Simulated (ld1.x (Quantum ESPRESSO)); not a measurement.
# Pseudopotential generation for Sr: PAW, PBE

Task: generate the file, and judge it by its errors in other configurations, its logarithmic derivatives, its ghosts and its cutoff.

Method: ld1.x (Quantum ESPRESSO) 7.5, PBE, scalar-relativistic.

### Step 1. Starting point

The settings as typed:

| Quantity | Value |
| --- | --- |
| element | strontium (Sr, Z = 38) |
| type | PAW |
| frozen core | [Ar] 3d10 |
| valence charge | 10 |
| reference configuration | 4s2 4p6 4d0 5s2 5p0 |
| partial waves | 4s (bound): rcut 1.75, rcutus 1.85 bohr; 5s (bound): rcut 1.75, rcutus 1.85 bohr; 4p (bound): rcut 2.30, rcutus 2.75 bohr; 5p (bound, empty): rcut 2.30, rcutus 2.75 bohr; 4d (bound, empty): rcut 2.55, rcutus 3.10 bohr; 4d channel at 0.01 Ry: rcut 2.55, rcutus 3.10 bohr |
| local potential | all-electron potential smoothed inside 2.90 bohr (lloc = -1) |
| core correction | Bessel-smoothed model core inside 1.20 bohr |
| augmentation charge | GAUSS, radius 1.75 bohr |

The outer shells as boxes (Hund's rule for the drawing; the calculation is spin-unpolarised):

```
[Ar] core
3d [↑↓][↑↓][↑↓][↑↓][↑↓]
4s [↑↓]
4p [↑↓][↑↓][↑↓]
4d [  ][  ][  ][  ][  ]
5s [↑↓]
5p [  ][  ][  ]
```

The nodes and maxima of the atom's own shells, from an earlier all-electron run, set the scale for the radii.

All-electron outer shells of the reference configuration (PBE, scalar-relativistic, ld1.x):

| shell | level (eV) | outermost node (bohr) | outermost maximum (bohr) |
| --- | --- | --- | --- |
| 3p | -256.15 | 0.19 | 0.43 |
| 3d | -128.02 | – | 0.38 |
| 4s | -40.90 | 0.59 | 1.19 |
| 4p | -22.82 | 0.61 | 1.33 |
| 5s | -3.53 | 1.65 | 3.72 |
| 5p | -1.28 | 1.96 | 4.83 |
| 4d | -1.28 | 0.65 | 2.12 |

### Step 2. Generation

Sr.in

```
 &input
   title='Sr', zed=38., rel=1, dft='PBE', iswitch=3,
   config='[Kr] 4d0 5s2 5p0',
   nld=3, rlderiv=3.35, eminld=-5.0, emaxld=5.0, deld=0.02
 /
 &inputp
   pseudotype=3, lpaw=.true., tm=.true., lloc=-1, rcloc=2.90,
   nlcc=.true., new_core_ps=.true., rcore=1.20,
   which_augfun='GAUSS', rmatch_augfun=1.75,
   file_pseudopw='Sr.UPF', file_wfcaegen='ae.wfc', file_wfcncgen='nc.wfc', file_beta='beta', file_chi='chi', file_wfcusgen='us.wfc'
 /
6
4S  1  0   2.00   0.00  1.75  1.85  0.0
5S  2  0   2.00   0.00  1.75  1.85  0.0
4P  2  1   6.00   0.00  2.30  2.75  0.0
5P  3  1   0.00   0.00  2.30  2.75  0.0
4D  3  2   0.00   0.00  2.55  3.10  0.0
4D  3  2   0.00   0.01  2.55  3.10  0.0
 &test
   configts(1)='4s2 4p6 4d0 5s2 5p0'
 /
```

On the command line:

```sh
$ ld1.x < Sr.in > Sr.out
```

The output, Sr.out (without the banner and most projector matrices):

```text
     Program LD1 v.7.5
     --------------------------- All-electron run ----------------------------

     Sr
     scalar relativistic calculation

     atomic number is 38.00
     dft =PBE   lsd =0 sic =0 latt =0  beta=0.20 tr2=1.0E-14
     Exchange-correlation= PBE
                           (   1   4   3   4   0   0   0)
     mesh =1221 r(mesh) = 100.72700 a.u. xmin = -7.00 dx = 0.01250
     1 Ry =  13.60569312 eV, c = 137.03599908

     n l     nl                  e(Ry)          e(Ha)          e(eV)
     1 0     1S 1( 2.00)     -1171.3786      -585.6893    -15937.4181
     2 0     2S 1( 2.00)      -158.6122       -79.3061     -2158.0285
     2 1     2P 1( 6.00)      -140.9331       -70.4665     -1917.4921
     3 0     3S 1( 2.00)       -24.5324       -12.2662      -333.7798
     3 1     3P 1( 6.00)       -18.8270        -9.4135      -256.1538
     4 0     4S 1( 2.00)        -3.0061        -1.5030       -40.9001
     4 1     4P 1( 6.00)        -1.6774        -0.8387       -22.8219
     3 2     3D 1(10.00)        -9.4090        -4.7045      -128.0157
     4 2     4D 1( 0.00)        -0.0942        -0.0471        -1.2814
     5 0     5S 1( 2.00)        -0.2592        -0.1296        -3.5260
     5 1     5P 1( 0.00)        -0.0944        -0.0472        -1.2843

     final scf error:  6.2E-15 reached in  32 iterations

     Etot =   -6358.990249 Ry,   -3179.495124 Ha,  -86518.469900 eV

     Ekin =    6521.055645 Ry,    3260.527822 Ha,   88723.481941 eV
     Encl =  -15314.343636 Ry,   -7657.171818 Ha, -208362.259894 eV
     Eh   =    2644.142363 Ry,    1322.071181 Ha,   35975.389561 eV
     Exc  =    -209.844620 Ry,    -104.922310 Ha,   -2855.081508 eV

     normalization and overlap integrals

     s(1S/1S) =  1.000000  <r> =   0.0392  <r2> =    0.0021  r(max) =   0.0257
     s(2S/2S) =  1.000000  <r> =   0.1725  <r2> =    0.0351  r(max) =   0.1459
     s(2P/2P) =  1.000000  <r> =   0.1504  <r2> =    0.0277  r(max) =   0.1165
     s(3S/3S) =  1.000000  <r> =   0.4920  <r2> =    0.2779  r(max) =   0.4382
     s(3P/3P) =  1.000000  <r> =   0.4985  <r2> =    0.2901  r(max) =   0.4328
     s(4S/4S) =  1.000000  <r> =   1.3570  <r2> =    2.0936  r(max) =   1.1911
     s(4P/4P) =  1.000000  <r> =   1.5674  <r2> =    2.8342  r(max) =   1.3330
     s(3D/3D) =  1.000000  <r> =   0.4983  <r2> =    0.3028  r(max) =   0.3772
     s(4D/4D) =  1.000000  <r> =   3.5366  <r2> =   16.3130  r(max) =   2.1168
     s(5S/5S) =  1.000000  <r> =   4.3329  <r2> =   21.4037  r(max) =   3.7151
     s(5P/5P) =  1.000000  <r> =   5.9219  <r2> =   40.4549  r(max) =   4.8303

     ------------------------ End of All-electron run ------------------------

     --------------------- Generating PAW atomic setup --------------------

      Generating local potential from pseudized AE potential:
      Matching radius rcloc =   2.9000

      Local pseudo, rcloc= 2.893 Estimated cut-off energy=     2.95 Ry

      Computing core charge for nlcc:

       r > 1.21 : true rho core
      Core charge pseudized with two Bessel functions
      Integrated core pseudo-charge :   4.70
      Wfc-us  4S rcutus= 1.845  Estimated cut-off energy=    15.29 Ry
      Wfc-us  5S rcutus= 1.845  Estimated cut-off energy=    28.21 Ry
      Wfc-us  4P rcutus= 2.752  Estimated cut-off energy=    11.36 Ry
      Wfc-us  5P rcutus= 2.752  Estimated cut-off energy=    21.37 Ry
      Wfc-us  4D rcutus= 3.119  Estimated cut-off energy=    11.60 Ry
      Wfc-us  4D rcutus= 3.119  Estimated cut-off energy=    11.99 Ry

     Required augmentation: GAUSS   radius:    1.750000
     Message from routine us2paw:
     GAUSS augmentation functions are ususally harder than BESSEL; use BESSEL instead unless you have discontinuity in local potential

     Estimated PAW energy = -260.130978 Ryd

     The PAW screened D coefficients
     1.08006     0.34805     0.00000     0.00000     0.00000     0.00000
     0.34805     0.09585     0.00000     0.00000     0.00000     0.00000
     0.00000     0.00000    -1.08154     0.01582     0.00000     0.00000
     0.00000     0.00000     0.01582    -0.18029     0.00000     0.00000
     0.00000     0.00000     0.00000     0.00000    -0.12286    -0.08686
     0.00000     0.00000     0.00000     0.00000    -0.08686    -0.06095

     The PAW descreened D coefficients (US)
    -0.93517    -0.28742     0.00000     0.00000     0.00000     0.00000
    -0.28742    -0.10778     0.00000     0.00000     0.00000     0.00000
     0.00000     0.00000     1.29746    -0.67214     0.00000     0.00000
     0.00000     0.00000    -0.67214    -0.98401     0.00000     0.00000
     0.00000     0.00000     0.00000     0.00000     0.69278     0.52946
     0.00000     0.00000     0.00000     0.00000     0.52946     0.40428

     ------------------- End of pseudopotential generation -------------------

     [... the all-electron block is printed once more ...]


     Computing logarithmic derivative in   3.34071
     Computing logarithmic derivative in   3.34071
     Computing the partial wave expansion
     R is outside the sphere for l=    0 j= 0.00
     R is outside the sphere for l=    0 j= 0.00
     R is outside the sphere for l=    1 j= 0.00
     R is outside the sphere for l=    1 j= 0.00
     R is outside the sphere for l=    2 j= 0.00
     R is outside the sphere for l=    2 j= 0.00

     ---------------------- Testing the pseudopotential ----------------------

     Sr
     scalar relativistic calculation

     atomic number is 38.00   valence charge is 10.00
     dft = SLA  PW   PBX  PBC   lsd =0 sic =0 latt =0  beta=0.20 tr2=1.0E-14
     mesh =1221 r(mesh) = 100.72700 xmin = -7.00 dx = 0.01250

     n l     nl             e AE (Ry)        e PS (Ry)    De AE-PS (Ry)
     1 0     4S   1( 2.00)       -3.00610       -3.00606       -0.00004
     2 1     4P   1( 6.00)       -1.67738       -1.67735       -0.00003
     3 2     4D   1( 0.00)       -0.09418       -0.09417       -0.00001
     2 0     5S   1( 2.00)       -0.25916       -0.25915       -0.00001
     3 1     5P   1( 0.00)       -0.09440       -0.09439       -0.00000

     eps = 9.4E-16  iter =  6

     Etot =   -6358.990249 Ry,   -3179.495124 Ha,  -86518.469900 eV
     Etotps =  -260.130975 Ry,    -130.065488 Ha,   -3539.262218 eV

     Ekin =      93.482428 Ry,      46.741214 Ha,    1271.893227 eV
     Encl =    -191.222618 Ry,     -95.611309 Ha,   -2601.716259 eV
     Ehrt =      47.453955 Ry,      23.726978 Ha,     645.643952 eV
     Ecxc =    -209.844740 Ry,    -104.922370 Ha,   -2855.083139 eV
     (Ecc =      -8.336448 Ry,      -4.168224 Ha,    -113.423152 eV)

     ---------------------- End of pseudopotential test ----------------------
```

Run time: 4.1 s. Hardware: 1 thread, shared host. (Generation and the later configuration tests together.)

Partial waves on a coarse radial grid (AE all-electron, PS pseudo):

```tsv
r (bohr)	4d AE	4d PS
0.155	-0.1155	0.0007
0.310	-0.2022	0.0055
0.465	-0.1461	0.0178
0.620	-0.0271	0.0402
0.775	0.1008	0.0737
0.930	0.2153	0.1178
1.085	0.3097	0.1707
1.240	0.3831	0.2292
1.395	0.4371	0.2895
1.550	0.4747	0.3476
1.705	0.4991	0.3996
1.860	0.5133	0.4426
2.015	0.5197	0.4748
2.170	0.5205	0.4956
2.325	0.5172	0.5058
2.480	0.5110	0.5072
2.635	0.5028	0.5023
2.790	0.4933	0.4935
2.945	0.4830	0.4831
3.100	0.4723	0.4723
3.255	0.4613	0.4613
3.410	0.4502	0.4502
3.565	0.4389	0.4389
3.720	0.4274	0.4274
3.875	0.4157	0.4157
4.030	0.4038	0.4038
```

### Step 3. Testing the new file in other configurations

Sr.test.in

```
 &input
   title='Sr', zed=38., rel=1, dft='PBE', iswitch=2,
   config='[Kr] 4d0 5s2 5p0'
 /
 &test
   file_pseudo='Sr.UPF', nconf=8,
   configts(1)='4s2 4p6 4d0 5s2 5p0',
   configts(2)='4s2 4p6 4d0 5s1 5p0',
   configts(3)='4s2 4p6 4d0 5s0 5p0',
   configts(4)='4s2 4p6 4d0 5s1.5 5p0',
   configts(5)='4s2 4p6 4d1 5s1 5p0',
   configts(6)='4s2 4p6 4d0 5s0 5p2',
   configts(7)='4s2 4p6 4d1 5s0 5p0',
   configts(8)='4s2 4p6 4d0 5s0 5p1'
 /
```

On the command line:

```sh
$ ld1.x < Sr.test.in > Sr.test.out
```

Sr.test.out, the pseudopotential blocks, each with the warnings that came before it:

```text
     ---------------------- Testing the pseudopotential ----------------------

     Sr
     scalar relativistic calculation

     atomic number is 38.00   valence charge is 10.00
     dft =SLA  PW   PBX  PBC   lsd =0 sic =0 latt =0  beta=0.20 tr2=1.0E-14
     mesh =1221 r(mesh) = 100.72700 xmin = -7.00 dx = 0.01250

     n l     nl             e AE (Ry)        e PS (Ry)    De AE-PS (Ry)
     1 0     4S   1( 2.00)       -3.00610       -3.00606       -0.00004
     2 1     4P   1( 6.00)       -1.67738       -1.67735       -0.00003
     3 2     4D   1( 0.00)       -0.09418       -0.09417       -0.00001
     2 0     5S   1( 2.00)       -0.25916       -0.25915       -0.00001
     3 1     5P   1( 0.00)       -0.09440       -0.09439       -0.00000

     eps = 9.4E-16  iter =  6

     Etot =   -6358.990249 Ry,   -3179.495124 Ha,  -86518.469900 eV
     Etotps =  -260.130975 Ry,    -130.065488 Ha,   -3539.262218 eV

     Ekin =      93.482428 Ry,      46.741214 Ha,    1271.893228 eV
     Encl =    -191.222618 Ry,     -95.611309 Ha,   -2601.716259 eV
     Ehrt =      47.453955 Ry,      23.726978 Ha,     645.643952 eV
     Ecxc =    -209.844740 Ry,    -104.922370 Ha,   -2855.083139 eV
     (Ecc =      -8.336448 Ry,      -4.168224 Ha,    -113.423152 eV)

     ---------------------- End of pseudopotential test ----------------------

     ---------------------- Testing the pseudopotential ----------------------

     Sr
     [...]
     n l     nl             e AE (Ry)        e PS (Ry)    De AE-PS (Ry)
     1 0     4S   1( 2.00)       -3.47143       -3.47120       -0.00023
     2 1     4P   1( 6.00)       -2.13981       -2.13954       -0.00027
     3 2     4D   1( 0.00)       -0.49904       -0.49887       -0.00017
     2 0     5S   1( 1.00)       -0.61357       -0.61352       -0.00005
     3 1     5P   1( 0.00)       -0.39857       -0.39878        0.00022

     eps = 4.5E-15  iter =  9

     Etot =   -6358.557701 Ry,   -3179.278851 Ha,  -86512.584789 eV
     Etotps =  -259.698425 Ry,    -129.849213 Ha,   -3533.377081 eV
     dEtot_ae =       0.432548 Ry
     dEtot_ps =       0.432550 Ry,   Delta E=      -0.000002 Ry

     [...]
     ---------------------- End of pseudopotential test ----------------------

     ---------------------- Testing the pseudopotential ----------------------

     Sr
     [...]
     n l     nl             e AE (Ry)        e PS (Ry)    De AE-PS (Ry)
     1 0     4S   1( 2.00)       -4.02216       -4.02145       -0.00071
     2 1     4P   1( 6.00)       -2.68392       -2.68311       -0.00082
     3 2     4D   1( 0.00)       -0.97686       -0.97621       -0.00065
     2 0     5S   1( 0.00)       -0.99935       -0.99930       -0.00005
     3 1     5P   1( 0.00)       -0.72096       -0.72330        0.00234

     eps = 8.2E-15  iter = 12

     Etot =   -6357.748724 Ry,   -3178.874362 Ha,  -86501.578090 eV
     Etotps =  -258.889446 Ry,    -129.444723 Ha,   -3522.370352 eV
     dEtot_ae =       1.241525 Ry
     dEtot_ps =       1.241529 Ry,   Delta E=      -0.000004 Ry

     [...]
     ---------------------- End of pseudopotential test ----------------------

     ---------------------- Testing the pseudopotential ----------------------

     Sr
     [...]
     n l     nl             e AE (Ry)        e PS (Ry)    De AE-PS (Ry)
     1 0     4S   1( 2.00)       -3.22695       -3.22685       -0.00010
     2 1     4P   1( 6.00)       -1.89714       -1.89702       -0.00012
     3 2     4D   1( 0.00)       -0.28596       -0.28589       -0.00006
     2 0     5S   1( 1.50)       -0.43071       -0.43069       -0.00002
     3 1     5P   1( 0.00)       -0.24050       -0.24055        0.00004

     eps = 3.2E-15  iter = 12

     Etot =   -6358.818329 Ry,   -3179.409165 Ha,  -86516.130813 eV
     Etotps =  -259.959054 Ry,    -129.979527 Ha,   -3536.923110 eV
     dEtot_ae =       0.171920 Ry
     dEtot_ps =       0.171921 Ry,   Delta E=      -0.000002 Ry

     [...]
     ---------------------- End of pseudopotential test ----------------------

     ---------------------- Testing the pseudopotential ----------------------

     Sr
     [...]
     n l     nl             e AE (Ry)        e PS (Ry)    De AE-PS (Ry)
     1 0     4S   1( 2.00)       -2.93437       -2.93486        0.00049
     2 1     4P   1( 6.00)       -1.61214       -1.61262        0.00048
     3 2     4D   1( 1.00)       -0.06696       -0.06698        0.00002
     2 0     5S   1( 1.00)       -0.24182       -0.24177       -0.00005
     3 1     5P   1( 0.00)       -0.08957       -0.08946       -0.00011

     eps = 3.6E-15  iter = 20

     Etot =   -6358.819402 Ry,   -3179.409701 Ha,  -86516.145411 eV
     Etotps =  -259.960075 Ry,    -129.980037 Ha,   -3536.937003 eV
     dEtot_ae =       0.170847 Ry
     dEtot_ps =       0.170900 Ry,   Delta E=      -0.000053 Ry

     [...]
     ---------------------- End of pseudopotential test ----------------------

     Warning: n=1, l=0 expected 0 nodes, found 1
     ---------------------- Testing the pseudopotential ----------------------

     Sr
     [...]
     n l     nl             e AE (Ry)        e PS (Ry)    De AE-PS (Ry)
     1 0     4S   1( 2.00)       -3.19309       -3.17979       -0.01329  !
     2 1     4P   1( 6.00)       -1.86001       -1.84756       -0.01245  !
     3 2     4D   1( 0.00)       -0.21958       -0.21374       -0.00584  !
     2 0     5S   1( 0.00)       -0.34784       -0.34527       -0.00257
     3 1     5P   1( 2.00)       -0.16686       -0.16676       -0.00010

     eps = 7.1E-15  iter = 15

     Etot =   -6358.644305 Ry,   -3179.322153 Ha,  -86513.763094 eV
     Etotps =  -259.786571 Ry,    -129.893285 Ha,   -3534.576359 eV
     dEtot_ae =       0.345944 Ry
     dEtot_ps =       0.344404 Ry,   Delta E=       0.001539 Ry

     [...]
     ---------------------- End of pseudopotential test ----------------------

     ---------------------- Testing the pseudopotential ----------------------

     Sr
     [...]
     n l     nl             e AE (Ry)        e PS (Ry)    De AE-PS (Ry)
     1 0     4S   1( 2.00)       -3.32041       -3.32098        0.00058
     2 1     4P   1( 6.00)       -1.99911       -1.99968        0.00057
     3 2     4D   1( 1.00)       -0.40920       -0.40928        0.00007
     2 0     5S   1( 0.00)       -0.55275       -0.55270       -0.00005
     3 1     5P   1( 0.00)       -0.35334       -0.35304       -0.00030

     eps = 2.5E-15  iter = 12

     Etot =   -6358.428050 Ry,   -3179.214025 Ha,  -86510.820794 eV
     Etotps =  -259.568705 Ry,    -129.784353 Ha,   -3531.612149 eV
     dEtot_ae =       0.562199 Ry
     dEtot_ps =       0.562270 Ry,   Delta E=      -0.000071 Ry

     [...]
     ---------------------- End of pseudopotential test ----------------------

     ---------------------- Testing the pseudopotential ----------------------

     Sr
     [...]
     n l     nl             e AE (Ry)        e PS (Ry)    De AE-PS (Ry)
     1 0     4S   1( 2.00)       -3.56278       -3.55189       -0.01089  !
     2 1     4P   1( 6.00)       -2.22840       -2.21820       -0.01020  !
     3 2     4D   1( 0.00)       -0.56456       -0.55925       -0.00530  !
     2 0     5S   1( 0.00)       -0.66104       -0.65875       -0.00230
     3 1     5P   1( 1.00)       -0.44458       -0.44518        0.00060

     eps = 8.5E-15  iter = 15

     Etot =   -6358.341830 Ry,   -3179.170915 Ha,  -86509.647715 eV
     Etotps =  -259.483880 Ry,    -129.741940 Ha,   -3530.458044 eV
     dEtot_ae =       0.648419 Ry
     dEtot_ps =       0.647095 Ry,   Delta E=       0.001324 Ry

     [...]
     ---------------------- End of pseudopotential test ----------------------
```

Energies count from the reference configuration 4s2 4p6 4d0 5s2 5p0; the error is all-electron less pseudo. A star marks tests that logged a warning.

| valence configuration | charge | ΔE all-electron (eV) | error AE − PS (meV) |
| --- | --- | --- | --- |
| 4s2 4p6 4d0 5s1 5p0 | +1 | 5.885 | 0.0 |
| 4s2 4p6 4d0 5s0 5p0 | +2 | 16.892 | -0.1 |
| 4s2 4p6 4d0 5s1.5 5p0 | +0.5 | 2.339 | 0.0 |
| 4s2 4p6 4d1 5s1 5p0 | 0 | 2.324 | -0.7 |
| 4s2 4p6 4d0 5s0 5p2 * | 0 | 4.707 | +21 |
| 4s2 4p6 4d1 5s0 5p0 | +1 | 7.649 | -1.0 |
| 4s2 4p6 4d0 5s0 5p1 | +1 | 8.822 | +18 |

### Step 4. Does it scatter like the atom?

Taken from the files of the generation run. The phase is arctan(r·u′/u) with u = r·R, unwrapped, with energies in Ry. A pole is an energy at which the radial function vanishes at the test radius. The pseudo phase is shifted by a multiple of π to meet the all-electron one at the reference energy. Levels narrower than the energy grid can be missing from the poles. The last column is the largest difference on the grid between −1 and +1 Ry.

| channel | radius (bohr) | reference (Ry) | poles AE | poles PS | window around the reference with phases within 0.05 rad (Ry) | largest difference near zero (rad) |
| --- | --- | --- | --- | --- | --- | --- |
| s | 3.34 | -0.26 | -2.98, 1.50 | -2.98, 1.50 | below 3.7 | 0.000 |
| p | 3.34 | -0.09 | -1.61, 2.37 | -1.61, 1.83 | below 0.6 | 0.057 |
| d | 3.34 | -0.09 | 0.39, 4.04 | 0.39, 2.59 | below 1.6 | 0.000 |

Phases (rad) along the scan:

```tsv
E (Ry)	p AE	p PS	d AE	d PS
-5.00	1.430	1.429	1.436	1.437
-4.48	1.420	1.420	1.428	1.429
-3.96	1.409	1.408	1.419	1.420
-3.44	1.394	1.393	1.407	1.408
-2.92	1.373	1.372	1.393	1.394
-2.40	1.337	1.336	1.373	1.374
-1.88	1.174	1.172	1.346	1.346
-1.36	-1.753	-1.754	1.300	1.300
-0.84	-1.860	-1.861	1.203	1.203
-0.32	-2.005	-2.005	0.742	0.742
0.20	-2.451	-2.455	-1.417	-1.417
0.72	-3.904	-3.961	-1.713	-1.713
1.24	-4.459	-4.513	-1.923	-1.925
1.76	-4.620	-4.693	-2.595	-2.770
2.28	-4.702	-4.842	-4.158	-4.459
2.80	-4.761	-5.269	-4.510	-4.877
3.32	-4.819	-7.337	-4.627	-6.537
3.84	-4.898	-7.666	-4.692	-7.525
4.36	-5.060	-7.756	-4.742	-7.678
4.88	-5.753	-7.803	-4.790	-7.744
```

### Step 5. Cutoff and ghost test in a Bessel basis

This step uses the generator's waves and projectors in a separate script. Basis: spherical Bessel functions vanishing at 20 bohr, q² up to the cutoff; potential fixed at the reference.

All-electron valence levels (Ry): 4s -3.0061, 5s -0.2592, 4p -1.6774, 5p -0.0944, 4d -0.0942. The lowest levels of each channel (Ry) by cutoff; the last column sums, over occupied levels, occupation times the distance from the level at 400 Ry. A positive value at high cutoff is not a bound level.

```tsv
cutoff (Ry)	s #1	s #2	p #1	p #2	d #1	f #1	Σ f·Δε (mRy)
8	-2.9748	-0.2548	-1.6723	-0.0754	-0.0904	0.0906	102.3
10	-2.9942	-0.2573	-1.6764	-0.0791	-0.0940	0.0906	33.7
12	-3.0022	-0.2584	-1.6771	-0.0844	-0.0941	0.0906	11.4
15	-3.0051	-0.2588	-1.6772	-0.0926	-0.0942	0.0906	4.2
18	-3.0059	-0.2591	-1.6773	-0.0941	-0.0943	0.0906	1.0
21	-3.0060	-0.2592	-1.6774	-0.0941	-0.0943	0.0906	0.6
25	-3.0060	-0.2592	-1.6774	-0.0943	-0.0943	0.0906	0.5
30	-3.0061	-0.2593	-1.6774	-0.0944	-0.0943	0.0906	0.2
400	-3.0061	-0.2593	-1.6774	-0.0944	-0.0943	0.0906	0.0
```

The sum stays within 10 mRy from 15 Ry and within 1 mRy from 21 Ry. The sum leaves out empty levels, which can need more. Ghost test: no level below the all-electron spectrum of its channel (s, p, d, f tested).

### Step 6. Results

```
                                                quantity                                                          value
               cutoffs for 10 and 1 mRy, occupied levels                                                15 Ry and 21 Ry
                                            bound ghosts                                                     none found
                            largest test error (AE − PS)  +21 meV, for 4s2 4p6 4d0 5s0 5p2 (this test logged a warning)
largest phase difference near zero energy, channels read                                                      0.057 rad
         lowest eigenvalue of the overlap (Bessel basis)                                                      0.103 (p)
```

The worst unpolarised test, 4s2 4p6 4d0 5s0 5p2, is off by 21 meV on 4.7 eV; by total energies transferability rates as good. By its cutoff, 15 Ry for the looser tolerance, it is soft on the atom at that tolerance. The slowest occupied level is 4s: taken alone it needs 18 Ry to come within 1 mRy, against 12 Ry for 5s. The Bessel-basis test finds no level below the valence levels. Near zero energy the largest phase difference among the channels read is 0.06 rad, in the p channel. In the p channel the atom's pole at 2.37 Ry sits lower, at 1.83 Ry, in the pseudo curve. These are tests on the free atom; a crystal test is still owed.
